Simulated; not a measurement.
**C3H10O2Si: molecular dynamics**

The plan is to follow the molecule's vibrations and see whether its bonds hold. The start is relaxed first. Runs: 211 steps of 0.25 fs at constant energy, with velocities drawn for 300 K; 250 steps of 0.5 fs at constant energy, with velocities drawn for 300 K. SMILES of the start: C[SiH2]C(O)CO.

All numbers below are computed with an electronic-structure code (RKS BLYP-D4/STO-3G).

**1. Starting point**

Bond lengths (14 of 15 bonds, heavy atoms first): C1–Si2 1.857 Å, Si2–C3 1.912 Å, C3–O4 1.363 Å, C3–C5 1.521 Å, C5–O6 1.455 Å, C1–H7 1.121 Å, C1–H8 1.045 Å, C1–H9 1.131 Å, Si2–H10 1.471 Å, Si2–H11 1.499 Å, C3–H12 1.133 Å, O4–H13 1.056 Å, C5–H14 1.102 Å, C5–H15 1.109 Å. Angles (14 of 26 angles, heavy atoms first): C1–Si2–C3 112.7°, Si2–C3–O4 115.3°, Si2–C3–C5 112.2°, O4–C3–C5 111.0°, C3–C5–O6 107.6°, C1–Si2–H10 110.1°, C1–Si2–H11 107.4°, C3–Si2–H10 110.4°, C3–Si2–H11 108.8°, Si2–C1–H7 107.5°, Si2–C1–H8 111.4°, Si2–C1–H9 108.5°, Si2–C3–H12 105.0°, O4–C3–H12 105.6°.

As a file:

```xyz
16

C     0.2275   -2.1626   -0.9023
Si    1.2111   -0.6043   -0.6701
C     0.1169    0.8994   -0.2257
O    -0.8431    1.2114   -1.1411
C    -0.4762    0.7847    1.1698
O    -1.2024    2.0159    1.4412
H    -0.5161   -1.9726   -1.7200
H     0.8403   -2.9634   -1.1758
H    -0.3757   -2.3482    0.0357
H     2.0058   -0.3228   -1.8757
H     2.1767   -0.8478    0.4509
H     0.8252    1.7842   -0.2132
H    -1.4879    1.9276   -0.7089
H    -1.2209   -0.0232    1.2571
H     0.2783    0.6509    1.9719
H    -1.5825    1.9483    2.3504
```

**2. Relaxing the start**

The input, input.yaml:

```yaml
crystal:
  periodic: [false, false, false]
  atoms:
    - { symbol: C, position_ang: [0.2275, -2.1626, -0.9023] }
    - { symbol: Si, position_ang: [1.2111, -0.6043, -0.6701] }
    - { symbol: C, position_ang: [0.1169, 0.8994, -0.2257] }
    - { symbol: O, position_ang: [-0.8431, 1.2114, -1.1411] }
    - { symbol: C, position_ang: [-0.4762, 0.7847, 1.1698] }
    - { symbol: O, position_ang: [-1.2024, 2.0159, 1.4412] }
    - { symbol: H, position_ang: [-0.5161, -1.9726, -1.72] }
    - { symbol: H, position_ang: [0.8403, -2.9634, -1.1758] }
    - { symbol: H, position_ang: [-0.3757, -2.3482, 0.0357] }
    - { symbol: H, position_ang: [2.0058, -0.3228, -1.8757] }
    - { symbol: H, position_ang: [2.1767, -0.8478, 0.4509] }
    - { symbol: H, position_ang: [0.8252, 1.7842, -0.2132] }
    - { symbol: H, position_ang: [-1.4879, 1.9276, -0.7089] }
    - { symbol: H, position_ang: [-1.2209, -0.0232, 1.2571] }
    - { symbol: H, position_ang: [0.2783, 0.6509, 1.9719] }
    - { symbol: H, position_ang: [-1.5825, 1.9483, 2.3504] }
basis:
  gaussian: { orbitals: STO-3G }
hamiltonian:
  xc: blyp
  dispersion: d4
relax:
  f_tol: 0.02
  max_steps: 40
output:
  orbitals: {}
```

Command:

```
dft run input.yaml --threads 1 --pin off --max-ram 2048MiB --backend cpu --events-out ev --progress --plain --runs-dir out
```

What it wrote, shortened:

```text
Warning: RAYON_NUM_THREADS=1 ignored (pool sized by the plan → 1); use --threads N
[...]
Functional definition: BLYP
[...]
654 factors; integrals over basis functions are off by at most 1.1e-5 eV
[...]
mean field -15052.59916242 eV, -553.1728162007 hartree, gradient 4.3e-5 eV, S^2 0.000000; 0 other end points of the search recorded, 0 dependent functions left out
[...]
reference -15052.59946157 eV, -553.1728271942 hartree; 29, 29 occupied and 15, 15 virtual orbitals, 654 factors
relax step   1: F+E_penalty+E_count = -15053.32270974 eV  Δ(F+E_penalty+E_count) = +0.000e0 eV  max|allowed force component| = 4.580e0 eV/Å  Δτ_max = 0.0000 Å  (22 SCF iters, accepted)
[...]
relax step   6: F+E_penalty+E_count = -15054.40810833 eV  Δ(F+E_penalty+E_count) = -2.843e-2 eV  max|allowed force component| = 4.652e-1 eV/Å  Δτ_max = 0.1594 Å  (25 SCF iters, accepted)
[...]
relax step  11: F+E_penalty+E_count = -15054.43826761 eV  Δ(F+E_penalty+E_count) = -1.455e-3 eV  max|allowed force component| = 1.054e-1 eV/Å  Δτ_max = 0.0343 Å  (26 SCF iters, accepted)
[...]
relax step  16: F+E_penalty+E_count = -15054.44164261 eV  Δ(F+E_penalty+E_count) = -2.350e-4 eV  max|allowed force component| = 1.280e-1 eV/Å  Δτ_max = 0.1217 Å  (25 SCF iters, accepted)
[...]
relax step  21: F+E_penalty+E_count = -15054.44306284 eV  Δ(F+E_penalty+E_count) = -4.376e-4 eV  max|allowed force component| = 7.307e-2 eV/Å  Δτ_max = 0.0714 Å  (26 SCF iters, accepted)
relax step  22: F+E_penalty+E_count = -15054.44293920 eV  Δ(F+E_penalty+E_count) = +1.236e-4 eV  max|allowed force component| = 1.744e-1 eV/Å  Δτ_max = 0.1089 Å  (26 SCF iters, rejected (line search))
```

**3. The log goes on: start relaxed**

Output, continued, shortened:

```text
relax step  23: F+E_penalty+E_count = -15054.44357057 eV  Δ(F+E_penalty+E_count) = -5.077e-4 eV  max|allowed force component| = 4.625e-2 eV/Å  Δτ_max = 0.0529 Å  (26 SCF iters, accepted)
[...]
relax step  26: F+E_penalty+E_count = -15054.44554141 eV  Δ(F+E_penalty+E_count) = -1.148e-3 eV  max|allowed force component| = 9.827e-2 eV/Å  Δτ_max = 0.0554 Å  (27 SCF iters, accepted)
[...]
relax step  29: F+E_penalty+E_count = -15054.45177601 eV  Δ(F+E_penalty+E_count) = -1.261e-3 eV  max|allowed force component| = 4.072e-1 eV/Å  Δτ_max = 0.1648 Å  (25 SCF iters, accepted)
[...]
relax step  32: F+E_penalty+E_count = -15054.48593551 eV  Δ(F+E_penalty+E_count) = -6.177e-3 eV  max|allowed force component| = 3.246e-1 eV/Å  Δτ_max = 0.1955 Å  (25 SCF iters, accepted)
[...]
Atom 6 at    -1.061961    -1.406608    -1.443525 Å, force     0.000457    -0.002256     0.005568 eV/Å
Atom 7 at     0.039088    -2.783437    -1.185818 Å, force    -0.000246     0.003026     0.000509 eV/Å
Atom 8 at    -0.721577    -1.991184     0.212613 Å, force    -0.000787    -0.000356    -0.004810 eV/Å
Atom 9 at     1.815275    -0.485015    -1.981948 Å, force     0.005277     0.002159    -0.011426 eV/Å
Atom 10 at     2.173466    -1.137593     0.262055 Å, force     0.004953    -0.002828     0.005018 eV/Å
Atom 11 at     1.449301     1.801165     0.051869 Å, force     0.000720     0.002403    -0.001853 eV/Å
Atom 12 at    -1.282407     1.531112    -0.421218 Å, force    -0.006779    -0.002656     0.003791 eV/Å
Atom 13 at     0.160277     0.171178     1.990957 Å, force    -0.001527     0.002438     0.000082 eV/Å
Atom 14 at    -0.083671     1.973144     1.923235 Å, force    -0.000611     0.000803    -0.000523 eV/Å
Atom 15 at    -1.739556    -0.095343     0.780361 Å, force     0.003095     0.008056    -0.001123 eV/Å
Dipole moment:     0.004590    -0.369137     0.331765 e Å
```

Wall time 1.9 min (1 thread of Intel Xeon Platinum 8375C at 2.90GHz (Ice Lake), shared host); peak memory 0.15 GiB.

The steps of the relaxation, one in 2:

```
step  energy from step 1 (eV)  largest force component (eV/Å)
   1                   0.0000                          4.5803
   3                  -0.9784                          0.4839
   5                  -1.0570                          0.6974
   7                  -1.0879                          0.2532
   9                  -1.1114                          0.1488
  11                  -1.1156                          0.1054
  13                  -1.1177                          0.1797
  15                  -1.1187                          0.0075
  17                  -1.1192                          0.0495
  19                  -1.1197                          0.0645
  21                  -1.1204                          0.0731
  23                  -1.1209                          0.0462
 25x                  -1.1214                          0.2802
  27                  -1.1245                          0.0867
  29                  -1.1291                          0.4072
  31                  -1.1570                          0.2116
  33                  -1.1704                          0.2081
  35                  -1.1750                          0.0588
  37                  -1.1754                          0.0114
```

Step 1 is the start. 2 steps were tried and not accepted (marked x).

After: Bond lengths (14 of 15 bonds, heavy atoms first): C1–Si2 1.891 Å, Si2–C3 1.934 Å, C3–O4 1.486 Å, C3–C5 1.614 Å, C5–O6 1.506 Å, C1–H7 1.106 Å, C1–H8 1.106 Å, C1–H9 1.107 Å, Si2–H10 1.455 Å, Si2–H11 1.459 Å, C3–H12 1.122 Å, O4–H13 1.073 Å, C5–H14 1.119 Å, C5–H15 1.116 Å. Angles (14 of 26 angles, heavy atoms first): C1–Si2–C3 109.5°, Si2–C3–O4 113.2°, Si2–C3–C5 111.6°, O4–C3–C5 105.9°, C3–C5–O6 105.9°, C1–Si2–H10 109.5°, C1–Si2–H11 109.0°, C3–Si2–H10 110.2°, C3–Si2–H11 110.1°, Si2–C1–H7 111.1°, Si2–C1–H8 111.5°, Si2–C1–H9 111.8°, Si2–C3–H12 108.7°, O4–C3–H12 109.3°.

**4. Run 1**

211 steps of 0.25 fs at constant energy, with velocities drawn for 300 K, from the relaxed start.

The input, input.yaml:

```yaml
crystal:
  periodic: [false, false, false]
  atoms:
    - { symbol: C, position_ang: [-0.270292, -1.802451, -0.780556] }
    - { symbol: Si, position_ang: [1.189348, -0.605335, -0.674007] }
    - { symbol: C, position_ang: [0.564345, 1.122615, -0.072175] }
    - { symbol: O, position_ang: [-0.408626, 1.751, -1.003672] }
    - { symbol: C, position_ang: [-0.18871, 1.020362, 1.351633] }
    - { symbol: O, position_ang: [-1.657301, 0.91389, 1.034395] }
    - { symbol: H, position_ang: [-1.061961, -1.406608, -1.443525] }
    - { symbol: H, position_ang: [0.039088, -2.783437, -1.185818] }
    - { symbol: H, position_ang: [-0.721577, -1.991184, 0.212613] }
    - { symbol: H, position_ang: [1.815275, -0.485015, -1.981948] }
    - { symbol: H, position_ang: [2.173466, -1.137593, 0.262055] }
    - { symbol: H, position_ang: [1.449301, 1.801165, 0.051869] }
    - { symbol: H, position_ang: [-1.282407, 1.531112, -0.421218] }
    - { symbol: H, position_ang: [0.160277, 0.171178, 1.990957] }
    - { symbol: H, position_ang: [-0.083671, 1.973144, 1.923235] }
    - { symbol: H, position_ang: [-1.739556, -0.095343, 0.780361] }
basis:
  gaussian: { orbitals: STO-3G }
hamiltonian:
  xc: blyp
  dispersion: d4
md:
  timestep: 0.25
  n_steps: 211
  ensemble: nve
  temperature: 300.0
  initial_velocities: maxwell_boltzmann
  seed: 406000
```

Command:

```
dft run input.yaml --threads 1 --pin off --max-ram 2048MiB --backend cpu --events-out ev --progress --plain --runs-dir out
```

What it wrote, shortened:

```text
Warning: RAYON_NUM_THREADS=1 ignored (pool sized by the plan → 1); use --threads N
[...]
Functional definition: BLYP
[...]
653 factors; integrals over basis functions are off by at most 1.3e-5 eV
[...]
mean field -15053.74010418 eV, -553.2147450371 hartree, gradient 1.4e-5 eV, S^2 0.000000; 0 other end points of the search recorded, 0 dependent functions left out
[...]
reference -15053.74038832 eV, -553.2147554792 hartree; 29, 29 occupied and 15, 15 virtual orbitals, 653 factors
md step     0: t =     0.00 fs  T =   300.0 K  F+E_penalty+E_count = -15054.49800402 eV  E_kin = 0.542892 eV  conserved = -15053.95511203 eV  (24 SCF iters)
[...]
md step    26: t =     6.50 fs  T =    88.8 K  F+E_penalty+E_count = -15054.11519125 eV  E_kin = 0.160611 eV  conserved = -15053.95458067 eV  (21 SCF iters)
[...]
md step    52: t =    13.00 fs  T =   188.7 K  F+E_penalty+E_count = -15054.29617545 eV  E_kin = 0.341522 eV  conserved = -15053.95465388 eV  (22 SCF iters)
[...]
md step    78: t =    19.50 fs  T =   146.8 K  F+E_penalty+E_count = -15054.22039097 eV  E_kin = 0.265688 eV  conserved = -15053.95470258 eV  (20 SCF iters)
[...]
md step   103: t =    25.75 fs  T =   159.0 K  F+E_penalty+E_count = -15054.24248359 eV  E_kin = 0.287799 eV  conserved = -15053.95468461 eV  (21 SCF iters)
md step   104: t =    26.00 fs  T =   154.9 K  F+E_penalty+E_count = -15054.23494257 eV  E_kin = 0.280278 eV  conserved = -15053.95466458 eV  (21 SCF iters)
```

**5. The log goes on: dynamics from the start**

The log, continued, shortened:

```text
md step   105: t =    26.25 fs  T =   150.8 K  F+E_penalty+E_count = -15054.22753567 eV  E_kin = 0.272886 eV  conserved = -15053.95464957 eV  (21 SCF iters)
[...]
md step   131: t =    32.75 fs  T =   152.5 K  F+E_penalty+E_count = -15054.23062923 eV  E_kin = 0.275923 eV  conserved = -15053.95470655 eV  (21 SCF iters)
[...]
md step   157: t =    39.25 fs  T =   156.1 K  F+E_penalty+E_count = -15054.23718822 eV  E_kin = 0.282467 eV  conserved = -15053.95472089 eV  (21 SCF iters)
[...]
md step   183: t =    45.75 fs  T =   130.6 K  F+E_penalty+E_count = -15054.19092333 eV  E_kin = 0.236275 eV  conserved = -15053.95464785 eV  (21 SCF iters)
[...]
md step   209: t =    52.25 fs  T =   167.0 K  F+E_penalty+E_count = -15054.25708023 eV  E_kin = 0.302298 eV  conserved = -15053.95478190 eV  (21 SCF iters)
[...]
Atom 6 at    -1.143403    -1.284788    -1.222805 Å, force     0.075552     0.204121    -0.488037 eV/Å
Atom 7 at    -0.014868    -2.660755    -1.551486 Å, force    -0.006994     0.926166    -0.018236 eV/Å
Atom 8 at    -0.563531    -2.312448     0.024404 Å, force     0.167394     0.054542     1.059183 eV/Å
Atom 9 at     2.017068    -0.451354    -1.813262 Å, force     0.121151    -0.158767    -0.530242 eV/Å
Atom 10 at     2.090312    -1.088042     0.439255 Å, force    -0.232559    -0.053837    -0.283674 eV/Å
Atom 11 at     1.338936     1.891041    -0.000576 Å, force     0.593587    -0.371255    -0.072035 eV/Å
Atom 12 at    -1.313618     1.568319    -0.425757 Å, force    -0.465501    -0.284559     0.780207 eV/Å
Atom 13 at     0.107504     0.088458     1.918134 Å, force     0.196701    -0.187689     0.121458 eV/Å
Atom 14 at    -0.009897     1.894939     2.024306 Å, force     0.181585    -0.186935    -0.498237 eV/Å
Atom 15 at    -1.902341     0.028432     0.855594 Å, force     0.397498    -0.116662     0.040807 eV/Å
Dipole moment:    -0.034811    -0.409199     0.310411 e Å
```

Run time: 10 min. Hardware: 1 thread of Intel Xeon Platinum 8375C at 2.90GHz (Ice Lake), shared host; peak memory 0.22 GiB.

**6. Frames and traces**

One step in 16; energies are changes from step 0:

```csv
time (fs),T (K),potential energy change (meV/atom),total energy change (meV/atom)
0.0,300,0.0,0.00
4.0,114,21.1,0.04
8.0,107,21.9,0.04
12.0,208,10.4,0.02
16.0,123,20.1,0.03
20.0,158,16.1,0.02
24.0,176,14.0,0.02
28.0,128,19.4,0.03
32.0,141,18.0,0.03
36.0,172,14.5,0.03
40.0,136,18.6,0.03
44.0,102,22.5,0.03
48.0,175,14.1,0.02
52.0,169,14.9,0.02
52.8,161,15.7,0.02
```

time (fs), T (K) and a bar:
```
      0.0        300 ##############################
      2.2        190 ##############
      4.5        107 ###
      7.0         88 
      9.2        164 ###########
     11.5        215 ##################
     13.8        173 ############
     16.0        123 #####
     18.2        118 ####
     20.8        168 ###########
     23.0        174 ############
     25.2        167 ###########
     27.5        134 ######
     29.8        115 ####
     32.0        141 #######
     34.5        168 ###########
     36.8        178 #############
     39.0        163 ###########
     41.2        112 ###
     43.5        101 ##
     45.8        131 ######
     48.2        176 ############
     50.5        172 ############
     52.8        161 ##########
```

**7. Snapshots as a file**

Positions (Å) and forces (eV/Å):

```xyz
16
time_fs=8.8 T=139 dE=0.2925
C    -0.248   -1.815   -0.802   -1.431    0.984    0.543
Si    1.200   -0.615   -0.657    0.134   -0.170   -1.461
C     0.582    1.124   -0.113   -0.833    1.480    1.262
O    -0.430    1.758   -1.005    1.145   -0.131   -0.811
C    -0.182    1.026    1.359   -0.625   -1.279   -0.670
O    -1.672    0.930    1.054    0.453    1.009   -0.040
H    -1.069   -1.348   -1.386    0.096    0.187    0.084
H    -0.117   -2.774   -1.294    0.825   -0.663   -0.210
H    -0.687   -2.022    0.199    0.140   -0.093   -0.122
H     1.837   -0.552   -1.981   -0.088    0.134    0.344
H     2.143   -1.179    0.250    0.580   -0.152    0.659
H     1.369    1.923    0.048    0.355   -0.820   -0.284
H    -1.254    1.498   -0.433   -1.313   -0.150    0.731
H     0.135    0.108    1.918    0.112    0.199    0.182
H    -0.102    1.919    2.014    0.299    0.244   -0.145
H    -1.780   -0.039    0.728    0.150   -0.778   -0.062
16
time_fs=17.5 T=109 dE=0.3457
C    -0.276   -1.812   -0.816    0.900    1.079    1.292
Si    1.218   -0.632   -0.655   -0.307    0.277    0.840
C     0.548    1.174   -0.096    0.884   -2.064   -0.356
O    -0.450    1.752   -1.012    0.838    0.416   -0.457
C    -0.193    0.991    1.342    0.725    0.721    0.105
O    -1.672    0.954    1.064    0.643    0.946    0.191
H    -1.063   -1.232   -1.326   -0.252   -0.611   -0.319
H     0.070   -2.703   -1.332   -0.411   -0.584   -0.720
H    -0.626   -2.126    0.194   -0.086    0.128   -0.360
H     1.889   -0.536   -1.935    0.133   -0.030   -0.166
H     2.187   -1.159    0.360   -0.535    0.310   -0.586
H     1.545    1.734   -0.059   -1.167    0.497    0.369
H    -1.299    1.559   -0.421   -0.485   -0.118    0.548
H     0.159    0.114    1.950   -0.138   -0.005   -0.294
H     0.007    1.900    1.943   -0.266    0.302    0.291
H    -1.738   -0.018    0.776   -0.474   -1.261   -0.379
16
time_fs=26.5 T=147 dE=0.2775
C    -0.260   -1.784   -0.812   -0.673   -1.086   -0.515
Si    1.224   -0.636   -0.649   -0.360    1.098    0.604
C     0.531    1.117   -0.096    1.040    1.100   -0.384
O    -0.459    1.753   -1.020   -0.479   -0.453    0.682
C    -0.172    0.997    1.329   -0.673   -0.659    0.182
O    -1.656    0.969    1.066   -0.053    1.767    0.438
H    -1.143   -1.407   -1.364    0.087    0.927    0.400
H    -0.014   -2.622   -1.487    0.514   -0.481    0.329
H    -0.646   -2.234    0.137    0.377    0.305   -0.300
H     1.962   -0.541   -1.888    0.041   -0.059   -0.294
H     2.152   -1.090    0.394   -0.230   -0.110   -0.169
H     1.365    1.901    0.052   -0.251   -1.046   -0.249
H    -1.314    1.630   -0.347    0.368   -0.085   -0.576
H     0.141    0.081    1.896    0.048    0.247    0.143
H    -0.032    1.916    1.943    0.172   -0.022    0.107
H    -1.856    0.006    0.828    0.072   -1.444   -0.397
16
time_fs=35.2 T=169 dE=0.2372
C    -0.255   -1.801   -0.847    0.369   -0.168    0.874
Si    1.219   -0.615   -0.637   -0.397   -0.399   -1.261
C     0.536    1.082   -0.117   -0.496    1.381    0.545
O    -0.465    1.740   -1.018   -0.681   -0.448    0.389
C    -0.177    0.987    1.331    0.007    0.020    0.478
O    -1.653    0.994    1.072   -0.021    0.934    0.433
H    -1.117   -1.204   -1.222    0.120   -0.664   -0.412
H     0.032   -2.684   -1.470   -0.561    0.648   -0.170
H    -0.555   -2.236    0.140    0.075    0.323   -0.326
H     1.991   -0.586   -1.892   -0.211    0.136    0.362
H     2.058   -1.115    0.396    0.626   -0.266    0.675
H     1.360    1.821    0.063    0.360   -0.176   -0.330
H    -1.366    1.590   -0.381    1.238   -0.026   -0.468
H     0.156    0.106    1.938   -0.197   -0.110   -0.106
H     0.000    1.893    1.967    0.083    0.019   -0.343
H    -1.811    0.017    0.840   -0.314   -1.203   -0.340
16
time_fs=44.0 T=102 dE=0.3595
C    -0.233   -1.807   -0.855   -0.244    0.235   -1.051
Si    1.210   -0.608   -0.635    0.307   -1.183    0.008
C     0.535    1.111   -0.115   -0.769   -1.870   -0.214
O    -0.462    1.713   -1.020   -0.359   -0.109    0.452
C    -0.183    0.975    1.348    0.720    1.251   -0.358
O    -1.662    1.010    1.082    0.309    0.418    0.074
H    -1.090   -1.235   -1.278   -0.011   -0.070    0.429
H    -0.092   -2.630   -1.613    0.268    0.305    1.020
H    -0.493   -2.181    0.150   -0.346   -0.473   -0.236
H     1.999   -0.541   -1.858    0.046    0.093    0.028
H     2.061   -1.142    0.462   -0.246    0.313   -0.511
H     1.475    1.649   -0.101    0.719    1.663    0.586
H    -1.306    1.483   -0.366    0.204    0.481   -0.527
H     0.100    0.081    1.950    0.129   -0.025    0.014
H     0.084    1.923    1.885   -0.406   -0.323    0.374
H    -1.811    0.026    0.823   -0.321   -0.706   -0.089
16
time_fs=52.8 T=161 dE=0.2517
C    -0.229   -1.789   -0.870   -0.548   -1.410   -0.760
Si    1.204   -0.622   -0.641    0.787    0.475    0.889
C     0.551    1.105   -0.112   -0.694    0.628    0.847
O    -0.458    1.684   -1.020    0.310    0.197   -1.157
C    -0.162    1.004    1.349   -1.054   -0.123    0.091
O    -1.667    1.018    1.088    0.170    0.409   -0.021
H    -1.143   -1.285   -1.223    0.076    0.204   -0.488
H    -0.015   -2.661   -1.552   -0.007    0.926   -0.018
H    -0.564   -2.312    0.024    0.167    0.054    1.059
H     2.017   -0.451   -1.813    0.121   -0.159   -0.530
H     2.090   -1.088    0.439   -0.233   -0.054   -0.284
H     1.339    1.891   -0.001    0.594   -0.371   -0.072
H    -1.314    1.568   -0.426   -0.466   -0.285    0.780
H     0.107    0.088    1.918    0.197   -0.188    0.121
H    -0.010    1.895    2.024    0.182   -0.187   -0.498
H    -1.902    0.028    0.856    0.398   -0.117    0.041
```

On run 1: The temperature starts at 300 K and averages 146 K in the second half, where it ranges from 101 to 182 K; a mean near half the start is what vibrations about a minimum give, since they share energy equally between motion and strain. The total energy strays from its start by at most 0.04 meV/atom, 0.2 % of the mean kinetic energy, so a step of 0.25 fs is short enough over this time. No bond forms or breaks.

(Continued in part 2 of 2.)
